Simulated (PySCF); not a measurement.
# InH3O3 (In(OH)3) at 3 levels

We compute a comparison of 3 runs (BLYP/ccECP-cc-pVDZ, BLYP/ccECP-aug-cc-pVDZ, BLYP/ccECP-cc-pVTZ) of InH3O3 (In(OH)3). 

The results are computed with PySCF 2.14.0.

3 further runs of the same task are left out: 1 that didn't finish, 2 set aside as unsound or not needed.

**1. The structure to begin with**

The species is InH3O3 (7 atoms), meant as a singlet with charge 0. As SMILES, `[OH][In]([OH])[OH]`. The shape comes from GFN2-xTB, which is rough for such elements, and wasn't checked as a minimum.

Bond lengths: In1–O2 1.931 Å, In1–O4 1.932 Å, In1–O6 1.932 Å, O2–H3 0.957 Å, O4–H5 0.957 Å, O6–H7 0.957 Å. Angles: O2–In1–O4 120.0°, O2–In1–O6 120.0°, O4–In1–O6 120.0°, In1–O2–H3 109.8°, In1–O4–H5 109.8°, In1–O6–H7 109.8°.

**2. The energy at BLYP/ccECP-cc-pVDZ (core potential) (run 1)**

Contents of input.py:

```python
# In(OH)3
from pyscf import gto, dft

mol = gto.M(
    atom='''
In    -0.000113    -0.000624     0.001625
O      3.482179     0.657058     0.874962
H      4.453310    -0.859693     0.709195
O     -2.457759     2.694183     0.146246
H     -1.658102     4.224048     0.685630
O     -1.024118    -3.351146    -1.025687
H     -2.795377    -3.363807    -1.391991
''',
    verbose=3,
    basis='ccecp-cc-pvdz',
    unit='bohr',
    max_memory=1860,
    charge=0,
    ecp='ccecp',
)

myscf = dft.RKS(mol)
myscf.xc = 'blyp'
myscf.grids.level = 4
myscf.conv_tol = 1e-10
myscf.kernel()
if not myscf.converged:
    myscf = myscf.newton().run(myscf.mo_coeff, myscf.mo_occ)

e_final = myscf.e_tot
print('Final energy', e_final)
```

Started as:

```
OMP_NUM_THREADS=1 python input.py
```

Standard output:

```text
converged SCF energy = -51.8293368187195
Final energy -51.82933681871953
```

Run time: 11 s. Hardware: 1 thread of Arm Neoverse V1, shared host; peak memory 0.33 GiB.

**3. The energy at BLYP/ccECP-aug-cc-pVDZ (core potential) (run 2)**

Contents of run.py:

```python
from pyscf import gto, dft

mol = gto.M(
    atom='''
In  -0.000060  -0.000330   0.000860
O    1.842690   0.347700   0.463010
H    2.356590  -0.454930   0.375290
O   -1.300590   1.425700   0.077390
H   -0.877430   2.235270   0.362820
O   -0.541940  -1.773350  -0.542770
H   -1.479250  -1.780050  -0.736610
''',
    ecp={'In': 'ccecp', 'O': 'ccecp', 'H': 'ccecp'},
    max_memory=1860,
    verbose=3,
    basis='ccecp-aug-cc-pvdz',
    spin=0,
)

calc0 = dft.RKS(mol, xc='blyp')
calc0.conv_tol = 1e-10
calc0.grids.level = 4
calc0.kernel()
if not calc0.converged:
    calc0 = calc0.newton().run(calc0.mo_coeff, calc0.mo_occ)

e_tot = calc0.e_tot
print(f'total energy: {e_tot:.8f} hartree')
```

Started as:

```
OMP_NUM_THREADS=1 python run.py
```

Standard output:

```text
converged SCF energy = -51.8667039161871
total energy: -51.86670392 hartree
```

Run time: 22 s. Hardware: 1 thread of Arm Neoverse V1, shared host; peak memory 0.6 GiB.

**4. The energy at BLYP/ccECP-cc-pVTZ (core potential) (run 3)**

Contents of input.py:

```python
# In(OH)3
from pyscf import gto, dft

system = gto.M(
    atom='''
In    -0.000060    -0.000330     0.000860
O      1.842690     0.347700     0.463010
H      2.356590    -0.454930     0.375290
O     -1.300590     1.425700     0.077390
H     -0.877430     2.235270     0.362820
O     -0.541940    -1.773350    -0.542770
H     -1.479250    -1.780050    -0.736610
''',
    basis='ccecp-cc-pvtz',
    verbose=4,
    max_memory=1860,
    ecp='ccecp',
)

mf = dft.RKS(system)
mf.xc = 'blyp'
mf.conv_tol = 1e-10
mf.grids.level = 4
mf.kernel()
if not mf.converged:
    mf = mf.newton().run(mf.mo_coeff, mf.mo_occ)

energy = mf.e_tot
print('E = %.10f Eh' % energy)
```

Started as:

```
OMP_NUM_THREADS=1 python input.py
```

Standard output:

```text
PySCF version 2.14.0

[... 81 lines left out ...]
converged SCF energy = -51.8811748926922
E = -51.8811748927 Eh
```

It took 33 s on 1 thread of Arm Neoverse V1, shared host; peak memory 1.1 GiB.

**5. Overview of the runs**

```csv
run,level,energy (Eh),dipole moment (D),HOMO energy (eV),LUMO energy (eV),wall time
1,BLYP/ccECP-cc-pVDZ (core potential),-51.829337,0.01,-6.79,-2.39,11 s
2,BLYP/ccECP-aug-cc-pVDZ (core potential),-51.866704,0.01,-7.08,-2.54,22 s
3,BLYP/ccECP-cc-pVTZ (core potential),-51.881175,0.01,-6.99,-2.34,33 s
```

**6. Outcome**

| quantity | value |
| --- | --- |
| run 3: total energy | -51.88117 Eh |
| run 3: dipole moment | 0.01 D |
| run 3: HOMO energy | -6.99 eV |
| run 3: LUMO energy | -2.34 eV |
| run 3: HOMO–LUMO gap | 4.65 eV |

In words: The HOMO–LUMO gap runs from 4.40 eV (BLYP/ccECP-cc-pVDZ) to 4.65 eV (BLYP/ccECP-cc-pVTZ). All runs together took 66 s, the longest 33 s.
